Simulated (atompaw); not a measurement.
# A PAW (atompaw) potential for sulfur, from input to tests

Task: generate the file, and judge it by its logarithmic derivatives, its ghosts and its cutoff.

Method: atompaw 4.2.0.5, LDA (PW92), scalar-relativistic.

## (1) Starting point

Typed settings, in words:

| Item | Value |
| --- | --- |
| element | sulfur (S, Z = 16) |
| type | PAW |
| frozen core | [He] |
| valence charge | 14 |
| reference configuration | 2s2 2p6 3s2 3p4 |
| partial waves | 2s (bound): rc 0.80 bohr; 3s (bound): rc 0.90 bohr; 2p (bound): rc 0.65 bohr; 3p (bound): rc 0.90 bohr; 3d channel at -0.05 Ry: rc 0.75 bohr |
| local potential | bessel scheme, radius 0.85 bohr |
| core correction | smooth core density matched at 0.55 bohr |
| augmentation charge | besselshape compensation charge, radius 0.80 bohr; PAW radius 0.90 bohr; waves and projectors: custom rrkj gramschmidtortho |

An earlier all-electron run gives the scale for the radii.

All-electron outer shells of the reference configuration (LDA (PW92), scalar-relativistic, ld1.x):

| shell | level (eV) | outermost node (bohr) | outermost maximum (bohr) |
| --- | --- | --- | --- |
| 1s | -2397.19 | – | 0.06 |
| 2s | -210.79 | 0.13 | 0.39 |
| 2p | -156.51 | – | 0.33 |
| 3s | -17.28 | 0.60 | 1.40 |
| 3p | -7.11 | 0.58 | 1.59 |

## (2) The generation run

S.input

```
S 16
LDA-PW scalarrelativistic loggrid 1500 logderivrange -17 5 551
3 3 0 0 0 0
3 1 4
0 0 0
c
v
v
v
v
2
0.90 0.80 0.85 0.55
n
n
y
-0.05
n
custom rrkj gramschmidtortho besselshape
bessel
0.80
0.90
0.65
0.90
0.75
PWSCFOUT
UPFDX 0.0125d0 UPFXMIN -7.d0 UPFZMESH 16.d0
END
```

Command:

```sh
$ atompaw < S.input > S.log
```

What the program wrote to the file S (summary file):

```text
 Completed calculations for S (AE)

 Exchange-correlation type: LDA, Perdew-Wang correlation

 Radial integration grid is logarithmic 
 r0 =   4.9965115E-04 h =   7.9944185E-03   n =      1500 rmax =   8.0000000E+01

 Scalar relativistic calculation

 AEatom converged in  28 iterations
   nz     =  16.00
   delta  =       8.277173180297E-18

 All Electron Orbital energies:         
  n  l      occupancy      energy
  1  0      2.0000000E+00 -1.7619037E+02
  2  0      2.0000000E+00 -1.5492851E+01
  3  0      2.0000000E+00 -1.2701270E+00
  2  1      6.0000000E+00 -1.1503373E+01
  3  1      4.0000000E+00 -5.2234899E-01

 Total energy
   Total                    :     -795.66408283980195

 ---
 Completed calculations for S (SC)

 Exchange-correlation type: LDA, Perdew-Wang correlation

 Radial integration grid is logarithmic 
 r0 =   4.9965115E-04 h =   7.9944185E-03   n =      1500 rmax =   8.0000000E+01

 Scalar relativistic calculation

 SCatom converged in   3 iterations
   nz     =  16.00
   delta  =       1.991561739206E-17

 Valence Electron Orbital energies:         
  n  l      occupancy      energy
   2  0      2.0000000E+00 -1.5492851E+01
   3  0      2.0000000E+00 -1.2701270E+00
   2  1      6.0000000E+00 -1.1503373E+01
   3  1      4.0000000E+00 -5.2234899E-01

 Total energy
   Total                    :     -795.66408284124623
   Valence                  :     -321.25326048621031

 PAW parameters: 
       lmax =            2
         rc =   0.90177539403766782     
        irc =          939
   rc_shape =   0.79981352783011384     
    rc_vloc =   0.85267004875066665     
    rc_core =   0.55355308593081187     
   Vloc: truncated form - Vps(r)=A.sin(qr)/r for r<rc
   Projector type: RRKJ pseudization + Gram-Schmidt ortho.
   Bessel compensation charge shape zeroed at   7.9981E-01

 Number of basis functions     5
 No.   n  nodes  l      Energy         Cp coeff         Occ
  1    2    1    0   -0.1549285E+02  0.1000000E+01  0.2000000E+01
  2    3    2    0   -0.1270127E+01  0.6115480E+00  0.2000000E+01
  3    2    0    1   -0.1150337E+02  0.1000000E+01  0.6000000E+01
  4    3    1    1   -0.5223490E+00  0.2846753E+00  0.4000000E+01
  5  999    0    2   -0.5000000E-01  0.1000000E+01  0.0000000E+00

 Eigenvalues of overlap operator (in the basis of projectors):
    1        2.54302019E-01
    2        2.61213225E-01
    3        6.96568399E+00
    4        8.63696795E+00
    5        2.34908385E+01

 Orbital leakage outside PAW augmentation regions
   orb  is_core?  %out_of_sphere
   1 0    T           0.00
   2 0    F           3.93
   3 0    F          92.36
   2 1    F           4.01
   3 1    F          94.86

 Summary of PAW energies
   Total valence energy     :   -321.25737484302385
   Smooth energy            :    322.24488126607821
   One center               :   -643.50225610910206
   Smooth kinetic           :    180.05400703785099
   Vloc energy              :     80.56804067492814
   Smooth exch-corr         :    -26.02825944514566
   One-center xc            :    -22.39422147685535
```

Wall time 0.97 s (1 thread, shared host).

Partial waves on a coarse radial grid (AE all-electron, PS pseudo):

```csv
r (bohr),3p AE,3p PS,2s AE,2s PS
0.035,0.0332,0.0209,-0.6609,0.2167
0.069,0.0988,0.0795,-0.6415,0.4222
0.104,0.1720,0.1732,-0.3284,0.6237
0.138,0.2348,0.2879,0.0666,0.8053
0.173,0.2844,0.4193,0.4651,0.9739
0.208,0.3169,0.5513,0.8081,1.1202
0.242,0.3324,0.6682,1.0715,1.2388
0.277,0.3333,0.7660,1.2698,1.3349
0.312,0.3210,0.8319,1.4009,1.4041
0.346,0.2985,0.8601,1.4734,1.4456
0.381,0.2667,0.8503,1.5019,1.4629
0.415,0.2292,0.8043,1.4944,1.4568
0.450,0.1854,0.7240,1.4590,1.4294
0.485,0.1378,0.6174,1.4033,1.3836
0.519,0.0892,0.4970,1.3357,1.3249
0.554,0.0378,0.3645,1.2570,1.2531
0.588,-0.0127,0.2360,1.1756,1.1758
0.623,-0.0645,0.1109,1.0898,1.0918
0.658,-0.1156,-0.0016,1.0041,1.0063
0.692,-0.1641,-0.0961,0.9227,0.9242
0.727,-0.2123,-0.1774,0.8421,0.8427
0.762,-0.2588,-0.2438,0.7655,0.7656
0.796,-0.3018,-0.2969,0.6955,0.6955
0.831,-0.3439,-0.3430,0.6282,0.6282
0.865,-0.3826,-0.3826,0.5676,0.5676
0.900,-0.4200,-0.4200,0.5101,0.5101
```

## (3) Logarithmic derivatives

Taken from the files of the generation run. The phase is arctan(r·u′/u) with u = r·R, unwrapped, with energies in Ry. A pole is an energy at which the radial function vanishes at the test radius. The pseudo phase is shifted by a multiple of π to meet the all-electron one at the reference energy. Levels narrower than the energy grid can be missing from the poles. The last column is the largest difference on the grid between −1 and +1 Ry.

| channel | radius (bohr) | reference (Ry) | poles AE | poles PS | window around the reference with phases within 0.05 rad (Ry) | largest difference near zero (rad) |
| --- | --- | --- | --- | --- | --- | --- |
| s | 0.90 | -1.27 | -13.65 | -13.66 | the whole range | 0.000 |
| p | 0.90 | -0.52 | -10.01 | -10.00 | the whole range | 0.000 |
| d | 0.90 | -0.05 | none | none | the whole range | 0.000 |

Phases (rad) along the scan:

```csv
E (Ry),p AE,p PS,s AE,s PS
-17.00,1.171,1.175,0.075,0.072
-16.04,1.123,1.128,-0.934,-0.934
-15.08,1.045,1.051,-1.355,-1.355
-14.12,0.896,0.902,-1.522,-1.523
-13.16,0.499,0.508,-1.610,-1.611
-12.20,-0.599,-0.597,-1.667,-1.667
-11.24,-1.304,-1.304,-1.707,-1.708
-10.28,-1.534,-1.533,-1.739,-1.740
-9.32,-1.641,-1.640,-1.767,-1.767
-8.36,-1.705,-1.704,-1.792,-1.792
-7.40,-1.752,-1.750,-1.815,-1.816
-6.44,-1.789,-1.788,-1.838,-1.839
-5.48,-1.822,-1.821,-1.862,-1.862
-4.52,-1.853,-1.852,-1.887,-1.887
-3.56,-1.884,-1.883,-1.914,-1.914
-2.60,-1.916,-1.916,-1.943,-1.943
-1.64,-1.951,-1.951,-1.976,-1.976
-0.68,-1.990,-1.990,-2.014,-2.014
0.28,-2.035,-2.035,-2.058,-2.058
1.24,-2.088,-2.088,-2.111,-2.111
2.20,-2.153,-2.151,-2.175,-2.176
3.16,-2.234,-2.230,-2.255,-2.258
4.12,-2.338,-2.328,-2.357,-2.362
```

## (4) Cutoff and ghost test in a Bessel basis

This step uses the generator's waves and projectors in a separate script. Basis: spherical Bessel functions vanishing at 20 bohr, q² up to the cutoff; potential fixed at the reference.

All-electron valence levels (Ry): 2s -15.4929, 3s -1.2701, 2p -11.5034, 3p -0.5223. The lowest levels of each channel (Ry) by cutoff; the last column sums, over occupied levels, occupation times the distance from the level at 400 Ry. A positive value at high cutoff is not a bound level.

```csv
cutoff (Ry),s #1,s #2,p #1,p #2,d #1,f #1,Σ f·Δε (mRy)
8,-10.6164,-0.4423,-3.1776,-0.0078,0.0716,0.1175,63419.9
25,-14.6937,-0.8871,-9.4381,-0.1673,0.0713,0.1175,16175.1
50,-15.4112,-1.0732,-10.9555,-0.2478,0.0712,0.1175,4940.9
100,-15.4916,-1.2510,-11.2730,-0.3356,0.0712,0.1175,2168.8
180,-15.4927,-1.2695,-11.4977,-0.5187,0.0712,0.1175,48.7
300,-15.4929,-1.2701,-11.5026,-0.5219,0.0712,0.1175,5.0
400,-15.4929,-1.2701,-11.5033,-0.5222,0.0712,0.1175,0.0
```

The sum stays within 10 mRy from 300 Ry and within 1 mRy only somewhere over 300 Ry. The sum leaves out empty levels, which can need more. Ghost test: no level below the all-electron spectrum of its channel (s, p, d, f tested).

## (5) Summary of results

| quantity | value |
| --- | --- |
| cutoffs for 10 and 1 mRy, occupied levels | 300 Ry and over 300 Ry |
| bound ghosts | none found |
| largest phase difference near zero energy, channels read | 0.000 rad |
| lowest eigenvalue of the overlap (Bessel basis) | 0.095 (p) |
| share of valence orbitals outside the PAW sphere | 2s 4 %, 3s 92 %, 2p 4 %, 3p 95 % |
| UPF file | written |

In words: By its cutoff, 300 Ry for the looser tolerance, it is very hard. The tighter tolerance needs over 300 Ry, and converged work needs a cutoff nearer that. No bound ghost shows below the valence levels. Near zero energy the phases of the channels with partial waves agree within 0.001 rad. These are tests on the free atom; a crystal test is still owed.
